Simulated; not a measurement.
# C3H9BO3 (trimethyl borate): revPBE/6-31G(d) (spherical functions)

Aim: the electronic atomisation energy of C3H9BO3 (trimethyl borate) at revPBE/6-31G* (spherical functions), from 5 runs. 

The calculation is run with an electronic-structure code.

54 further runs of the same task are left out: 54 set aside as unsound or not needed. Runs told in other sessions of the task aren't counted.

### Step 1. The structure to begin with

C3H9BO3: 16 atoms, total charge 0, spin state singlet. SMILES: `COB(OC)OC`. Geometry: relaxed at PBE0-D4/def2-TZVP.

Bond lengths: C1–O2 1.412 Å, O2–B3 1.363 Å, B3–O4 1.363 Å, O4–C5 1.412 Å, B3–O6 1.363 Å, O6–C7 1.412 Å, C1–H8 1.093 Å, C1–H9 1.093 Å, C1–H10 1.090 Å, C5–H11 1.093 Å, C5–H12 1.090 Å, C5–H13 1.093 Å, C7–H14 1.090 Å, C7–H15 1.093 Å, C7–H16 1.093 Å. Some angles: C1–O2–B3 120.2°, O2–B3–O4 120.0°, O2–B3–O6 120.0°, O4–B3–O6 120.0°, B3–O4–C5 120.2°, B3–O6–C7 120.2°, O2–C1–H8 111.3°, O2–C1–H9 111.3°, O2–C1–H10 107.6°, O4–C5–H11 111.3°.

### Step 2. A single-point energy at revPBE/6-31G(d) (spherical functions)

Contents of job.yaml:

```yaml
crystal:
  periodic: [false, false, false]
  atoms:
    - {symbol: C, position_ang: [1.447870, -1.887560, -0.352660]}
    - {symbol: O, position_ang: [0.682100, -1.066760, 0.503320]}
    - {symbol: B, position_ang: [-0.000010, -0.000060, 0.000010]}
    - {symbol: O, position_ang: [0.055870, 0.276970, -1.332890]}
    - {symbol: C, position_ang: [-0.649010, 1.381340, -1.858490]}
    - {symbol: O, position_ang: [-0.737990, 0.789670, 0.829590]}
    - {symbol: C, position_ang: [-0.798850, 0.506220, 2.211120]}
    - {symbol: H, position_ang: [0.822960, -2.352490, -1.119780]}
    - {symbol: H, position_ang: [2.235300, -1.315710, -0.850730]}
    - {symbol: H, position_ang: [1.903440, -2.666920, 0.258790]}
    - {symbol: H, position_ang: [-1.723480, 1.287510, -1.680110]}
    - {symbol: H, position_ang: [-0.465400, 1.408420, -2.932900]}
    - {symbol: H, position_ang: [-0.306990, 2.318880, -1.412170]}
    - {symbol: H, position_ang: [-1.437640, 1.258810, 2.674120]}
    - {symbol: H, position_ang: [0.193290, 0.546900, 2.668450]}
    - {symbol: H, position_ang: [-1.221450, -0.485240, 2.394340]}
basis:
  gaussian:
    orbitals: 6-31G_st_-spherical.json
hamiltonian:
  xc: {name: revPBE}
accuracy: high
output: {orbitals: {seedname: orbitals}}
```

The basis set 6-31G* is read from a file made from the Basis Set Exchange's data (not shown).

The run is started by

```bash
$ dft run job.yaml --threads 1 --pin off --max-ram 3480MiB --events-out events.jsonl --progress --plain --runs-dir runs
```

What it wrote:

```text
Warning: RAYON_NUM_THREADS=1 ignored (pool sized by the plan → 1); use --threads N
Functional definition: revPBE
  name "revPBE"
  parameter kappa = 1.245
  parameter beta = 0.06672455060314922
  exchange = pbe_x(kappa = kappa, mu = beta*pi^2/3)
  correlation = pbe_c(beta = beta)
2911 factors; integrals over basis functions are off by at most 7.8e-9 eV
mean field evaluation 1: about -10063.6593 eV, gradient 7.3e1 eV
mean field evaluation 2: about -10049.8187 eV, gradient 1.1e2 eV
mean field evaluation 4: about -10074.7279 eV, gradient 4.5e0 eV
mean field evaluation 8: about -10074.7604 eV, gradient 2.7e-1 eV
mean field evaluation 16: about -10074.7606 eV, gradient 1.7e-5 eV
mean field -10074.76056006 eV, -370.2406216642 hartree, gradient 4.4e-8 eV, S^2 0.000000; 0 other end points of the search recorded, 0 dependent functions left out
reference -10074.76056383 eV, -370.2406218027 hartree; 28, 28 occupied and 88, 88 virtual orbitals, 2911 factors
Total energy: -10074.76056383 eV, -370.2406218027 hartree
```

Wall time 14 s (1 thread of Arm Neoverse V1, shared host); peak memory 0.39 GiB.

### Step 3. The B atom

Contents of input.yaml:

```yaml
crystal:
  periodic: [false, false, false]
  atoms:
    - symbol: B
      position_ang: [0.000000, 0.000000, 0.000000]
basis:
  gaussian:
    orbitals: 6-31G_st_-spherical.json
total_charge: 0
magnetization:
  spin_polarized: true
  initial_magnetization: 1
hamiltonian:
  xc: {name: revPBE}
accuracy: high
```

The basis set 6-31G* is read from a file made from the Basis Set Exchange's data (not shown).

The run is started by

```bash
$ dft run input.yaml --threads 1 --pin off --max-ram 3480MiB --events-out events.jsonl --progress --plain --runs-dir runs
```

What it wrote:

```text
Warning: RAYON_NUM_THREADS=1 ignored (pool sized by the plan → 1); use --threads N
[... 6 set-up lines as earlier in the session ...]
96 factors; integrals over basis functions are off by at most 1.6e-9 eV
mean field evaluation 1: about -670.5345 eV, gradient 2.5e0 eV
mean field evaluation 2: about -670.5784 eV, gradient 4.9e-1 eV
mean field evaluation 4: about -670.5760 eV, gradient 1.9e-1 eV
mean field evaluation 8: about -670.5763 eV, gradient 2.0e-5 eV
mean field evaluation 16: about -670.4837 eV, gradient 3.8e0 eV
mean field evaluation 32: about -670.5763 eV, gradient 1.3e-3 eV
mean field evaluation 64: about -670.5763 eV, gradient 2.6e-9 eV
mean field -670.57633290 eV, -24.6432257011 hartree, gradient 2.6e-9 eV, S^2 0.751565; 3 other end points of the search recorded, 0 dependent functions left out
reference -670.57633511 eV, -24.6432257823 hartree; 3, 2 occupied and 11, 12 virtual orbitals, 96 factors
Total energy: -670.57633511 eV, -24.6432257823 hartree
```

Run time: 0.86 s. Hardware: 1 thread of Arm Neoverse V1, shared host.

### Step 4. The C atom at the same level

Contents of in.yaml:

```yaml
crystal:
  periodic: [false, false, false]
  atoms:
    - {symbol: C, position_ang: [0.000000, 0.000000, 0.000000]}
basis:
  gaussian:
    orbitals: 6-31G_st_-spherical.json
magnetization:
  spin_polarized: true
  initial_magnetization: 2
hamiltonian:
  xc: {name: revPBE}
accuracy: high
```

The basis set 6-31G* is read from a file made from the Basis Set Exchange's data (not shown).

Run the same way, it converges to -37.83147 Eh (log not shown).

### Step 5. The H atom at the same level

Contents of job.yaml:

```yaml
basis:
  gaussian: {orbitals: "6-31G*"}
crystal:
  periodic: [false, false, false]
  atoms:
    - {symbol: H, position_ang: [0.000000, 0.000000, 0.000000]}
hamiltonian: {xc: {name: revPBE}}
accuracy: high
magnetization: {spin_polarized: true, initial_magnetization: 1}
```

Run the same way, it converges to -0.50194 Eh (log not shown).

### Step 6. The O atom

Contents of input.yaml:

```yaml
crystal:
  periodic: [false, false, false]
  atoms:
    - symbol: O
      position_ang: [0.000000, 0.000000, 0.000000]
basis:
  gaussian: {orbitals: 6-31G_st_-spherical.json}
magnetization: {spin_polarized: true, initial_magnetization: 2}
hamiltonian: {xc: {name: revPBE}}
accuracy: high
```

The basis set 6-31G* is read from a file made from the Basis Set Exchange's data (not shown).

Run the same way, it converges to -75.03431 Eh (log not shown).

### Step 7. What came out

At revPBE/6-31G* (spherical functions):

| quantity | value |
| --- | --- |
| molecule: total energy | -370.24062 Eh |
| molecule: HOMO energy | -6.11 eV |
| molecule: LUMO energy | 1.69 eV |
| molecule: HOMO–LUMO gap | 7.80 eV |
| B atom: total energy | -24.64323 Eh |
| B atom: ⟨S²⟩ | 0.752 |
| C atom: total energy | -37.83147 Eh |
| C atom: ⟨S²⟩ | 2.002 |
| H atom: total energy | -0.50194 Eh |
| H atom: ⟨S²⟩ | 0.750 |
| O atom: total energy | -75.03431 Eh |
| O atom: ⟨S²⟩ | 2.002 |
| electronic atomisation energy | 67.556 eV |

**Reading.** Taking the molecule apart into free atoms costs 67.56 eV (1558 kcal/mol), before zero-point energy and without spin-orbit coupling.
